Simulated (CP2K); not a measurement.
# CH5B2FO (SMILES BOC(B)F): GFN2-xTB

Aim: the energy difference between two shapes of CH5B2FO at GFN2-xTB, from 2 runs. 

The calculation is run with CP2K 2026.2.

4 further runs of the same task are left out: 4 set aside as unsound or not needed.

## (1) The structure to begin with

CH5B2FO has 10 atoms, charge 0, and is taken as a singlet. As SMILES, `BOC(B)F`. The shape is that of a GFN2-xTB optimisation. This is one conformer, not always the lowest.

Bond lengths: B1–O2 1.324 Å, O2–C3 1.392 Å, C3–B4 1.585 Å, C3–F5 1.385 Å, B1–H6 1.169 Å, B1–H7 1.182 Å, C3–H8 1.116 Å, B4–H9 1.164 Å, B4–H10 1.163 Å. Some angles: B1–O2–C3 125.4°, O2–C3–B4 116.6°, O2–C3–F5 106.4°, B4–C3–F5 114.1°, O2–B1–H6 115.3°, O2–B1–H7 122.1°, O2–C3–H8 110.2°, B4–C3–H8 104.8°, F5–C3–H8 104.1°, C3–B4–H9 117.9°.

## (2) Energy and forces at GFN2-xTB

molecule.inp reads:

```
&GLOBAL
   PROJECT_NAME molecule
   RUN_TYPE ENERGY_FORCE
   PRINT_LEVEL MEDIUM
&END
&FORCE_EVAL
   METHOD QS
   &DFT
      &QS
         METHOD XTB
         EPS_DEFAULT 1.0E-10
         &XTB
            GFN_TYPE TBLITE
            &TBLITE
               METHOD GFN2
            &END
            CHECK_ATOMIC_CHARGES F
         &END
      &END
      ! cluster boundary conditions
      &POISSON
         PERIODIC NONE
         POISSON_SOLVER ANALYTIC
      &END
      ! self-consistent field
      &SCF
         SCF_GUESS ATOMIC
         EPS_SCF 1.0E-06
         MAX_SCF 150
         ADDED_MOS 4
         &DIAGONALIZATION
            ALGORITHM STANDARD
         &END
         &MIXING
            METHOD DIRECT_P_MIXING
            ALPHA 0.4
         &END
         &SMEAR ON
            METHOD FERMI_DIRAC
            ELECTRONIC_TEMPERATURE [K] 300
         &END
      &END
      &PRINT
         &MOMENTS
            PERIODIC F
            REFERENCE COM
            MAX_MOMENT 1
         &END
         &MO ON
            ENERGIES T
            OCCUPATION_NUMBERS T
            NDIGITS 6
            &EACH
               QS_SCF 0
            &END
            ADD_LAST NUMERIC
         &END
         &HIRSHFELD OFF
         &END
      &END
   &END
   &SUBSYS
      ! vacuum box
      &CELL
         ABC 11.8 12 11
         PERIODIC NONE
      &END
      &COORD
         B      4.895730     7.313050     6.044335
         O      6.116790     6.851030     5.822595
         C      6.489710     6.034590     4.758175
         B      6.976510     4.571300     5.123155
         F      7.398880     6.761850     4.007135
         H      4.780450     7.987290     6.992865
         H      3.986900     7.048280     5.337125
         H      5.626430     5.883340     4.066875
         H      6.424090     4.012710     5.981405
         H      7.813100     4.079660     4.482385
      &END
   &END
   &PRINT
      &FORCES ON
      &END
   &END
&END
```

Started as:

```bash
$ OMP_NUM_THREADS=1 cp2k.psmp molecule.inp > molecule.out
```

The log of the run:

```text
CP2K| version string:                                       CP2K version 2026.2
[...]
 GLOBAL| Method name                                                        CP2K
[...]
 GLOBAL| Run type                                                   ENERGY_FORCE
[...]
                             - Atoms:                                         10
[...]
                             - Spherical basis functions:                     25
[...]
 Number of electrons:                                                         28
[...]
  *** SCF run converged in    17 steps ***
[...]
  Fermi energy:                                                -0.33749309958781
[...]
 TB_DIPOLE| Moment [Debye]         -0.96190704      -2.20550711       0.30072960
 TB_DIPOLE| Derivative [a.u.]       0.00000000       0.00000000       0.00000000
[...]
 ENERGY| Total FORCE_EVAL ( QS ) energy [hartree]            -15.975840714672573
 FORCES| Atomic forces [hartree/bohr]
 FORCES|   Atom     x               y               z               |f|
 FORCES|      1  1.09372118E-05  1.18566823E-05 -1.67544640E-06   1.62176027E-05
 FORCES|      2  1.42145082E-05 -1.84008623E-05 -1.00903672E-04   1.03548032E-04
 FORCES|      3 -6.25302026E-05 -5.47692963E-06  1.40964730E-04   1.54308386E-04
 FORCES|      4 -5.62626617E-05  9.17883408E-05  4.67427309E-05   1.17368946E-04
 FORCES|      5  5.25245870E-05  1.28020634E-06 -2.70306211E-05   5.90857483E-05
 FORCES|      6 -1.06883362E-07 -1.16265826E-05  3.31430265E-05   3.51233406E-05
 FORCES|      7 -1.53088792E-05 -2.32530960E-05 -1.03510715E-05   2.97020695E-05
 FORCES|      8 -7.14205722E-06  2.30103459E-05 -2.99330463E-05   3.84248912E-05
 FORCES|      9  3.38127151E-06 -4.53339150E-06  9.77852311E-06   1.12962007E-05
 FORCES|     10  6.02931056E-05 -6.46447134E-05 -6.07351532E-05   1.07251836E-04
 FORCES| Sum     4.61937888E-17 -1.30239786E-17  1.44740990E-17
 FORCES| Total atomic force                                       5.01297286E-17
[...]
```

Wall time 0.28 s (1 thread of Arm Neoverse V1, shared host).

## (3) The distorted shape

qs.inp reads:

```
&FORCE_EVAL
 METHOD QS
 &DFT
  &QS
   METHOD XTB
   EPS_DEFAULT 1.0E-10
   &XTB
    GFN_TYPE TBLITE
    &TBLITE
     METHOD GFN2
    &END TBLITE
    CHECK_ATOMIC_CHARGES F
   &END XTB
  &END QS
  ! cluster boundary conditions
  &POISSON
   PERIODIC NONE
   POISSON_SOLVER ANALYTIC
  &END POISSON
  &SCF
   SCF_GUESS ATOMIC
   EPS_SCF 1.0E-06
   MAX_SCF 150
   ADDED_MOS 4
   &DIAGONALIZATION
    ALGORITHM STANDARD
   &END DIAGONALIZATION
   &MIXING
    METHOD DIRECT_P_MIXING
    ALPHA 0.4
   &END MIXING
   &SMEAR ON
    METHOD FERMI_DIRAC
    ELECTRONIC_TEMPERATURE [K] 300
   &END SMEAR
  &END SCF
  ! extra output
  &PRINT
   &MOMENTS
    PERIODIC F
    REFERENCE COM
    MAX_MOMENT 1
   &END MOMENTS
   &MO ON
    ENERGIES T
    OCCUPATION_NUMBERS T
    NDIGITS 6
    &EACH
     QS_SCF 0
    &END EACH
    ADD_LAST NUMERIC
   &END MO
   &HIRSHFELD OFF
   &END HIRSHFELD
  &END PRINT
 &END DFT
 &SUBSYS
  ! box in angstrom
  &CELL
   ABC 11.9 12 11
   PERIODIC NONE
  &END CELL
  &COORD
   B      5.068612     7.356240     6.043148
   O      6.303428     7.081474     5.844994
   C      6.614450     5.996038     4.918228
   B      7.030347     4.656526     5.237116
   F      7.366757     6.895168     3.993040
   H      4.835515     8.017658     7.010554
   H      3.976149     7.082540     5.404914
   H      5.696257     5.953270     3.989446
   H      6.490663     3.982342     6.031192
   H      7.923851     4.029490     4.413362
  &END COORD
 &END SUBSYS
 ! extra output
 &PRINT
  &FORCES ON
  &END FORCES
 &END PRINT
&END FORCE_EVAL
&GLOBAL
 PROJECT qs
 RUN_TYPE ENERGY_FORCE
 PRINT_LEVEL MEDIUM
&END GLOBAL
```

Started as:

```bash
$ OMP_NUM_THREADS=1 cp2k.psmp -i qs.inp > qs.out 2>&1
```

The log of the run:

```text
CP2K| version string:                                       CP2K version 2026.2
[...]
 GLOBAL| Method name                                                        CP2K
[...]
 GLOBAL| Run type                                                   ENERGY_FORCE
[...]
                             - Atoms:                                         10
[...]
                             - Spherical basis functions:                     25
[...]
 Number of electrons:                                                         28
[...]
  *** SCF run converged in    16 steps ***
[...]
  Fermi energy:                                                -0.34101378216678
[...]
 TB_DIPOLE| Moment [Debye]         -0.94947822      -2.60926620       0.43841696
 TB_DIPOLE| Derivative [a.u.]       0.00000000       0.00000000       0.00000000
[...]
 ENERGY| Total FORCE_EVAL ( QS ) energy [hartree]            -15.909318537746181
 FORCES| Atomic forces [hartree/bohr]
 FORCES|   Atom     x               y               z               |f|
 FORCES|      1 -6.79507033E-02  2.41540976E-02  1.73276879E-02   7.41685060E-02
 FORCES|      2  1.13235896E-02 -6.56836020E-02 -1.71047835E-02   6.88123017E-02
 FORCES|      3 -3.37515804E-02  1.40767734E-01 -6.88554682E-02   1.60299095E-01
 FORCES|      4  4.49334157E-02 -8.44177158E-02 -2.03276154E-02   9.77679627E-02
 FORCES|      5  1.11170244E-02 -3.03126437E-02  9.28890509E-03   3.35965528E-02
 FORCES|      6  5.17055048E-03  1.11267799E-03 -6.43837659E-03   8.33218685E-03
 FORCES|      7  3.46404173E-02 -2.50658826E-03  8.29327923E-03   3.57074219E-02
 FORCES|      8  2.41107592E-02 -1.42793944E-02  4.81075270E-02   5.56737278E-02
 FORCES|      9  2.43920214E-03  6.22287170E-03 -6.27442073E-04   6.71323490E-03
 FORCES|     10 -3.20326751E-02  2.49425623E-02  3.03362866E-02   5.06805089E-02
 FORCES| Sum     1.59594560E-16 -5.55111512E-17 -1.42247325E-16
 FORCES| Total atomic force                                       2.20876013E-16
[...]
```

Run time: 0.3 s. Hardware: 1 thread of Arm Neoverse V1, shared host.

## (4) What came out

At GFN2-xTB:

| quantity | value |
| --- | --- |
| first shape: total energy | -15.97584 Eh |
| first shape: dipole moment (from atomic charges alone) | 2.42 D |
| first shape: HOMO energy | -11.55 eV |
| first shape: LUMO energy | -8.29 eV |
| first shape: HOMO–LUMO gap | 3.26 eV |
| first shape: largest force on an atom | 0.008 eV/Å |
| distorted shape: total energy | -15.90932 Eh |
| distorted shape: dipole moment (from atomic charges alone) | 2.81 D |
| distorted shape: HOMO energy | -11.32 eV |
| distorted shape: LUMO energy | -8.38 eV |
| distorted shape: HOMO–LUMO gap | 2.93 eV |
| distorted shape: largest force on an atom | 8.243 eV/Å |
| energy change with the atoms displaced | 1.810 eV |

What this shows: With the atoms displaced the energy rises by 1.81 eV (175 kJ/mol). The dipole (first shape) comes from point charges on the atoms alone, without atomic dipoles, so it is partial. The dipole (distorted shape) comes from point charges on the atoms alone, without atomic dipoles, so it is partial.
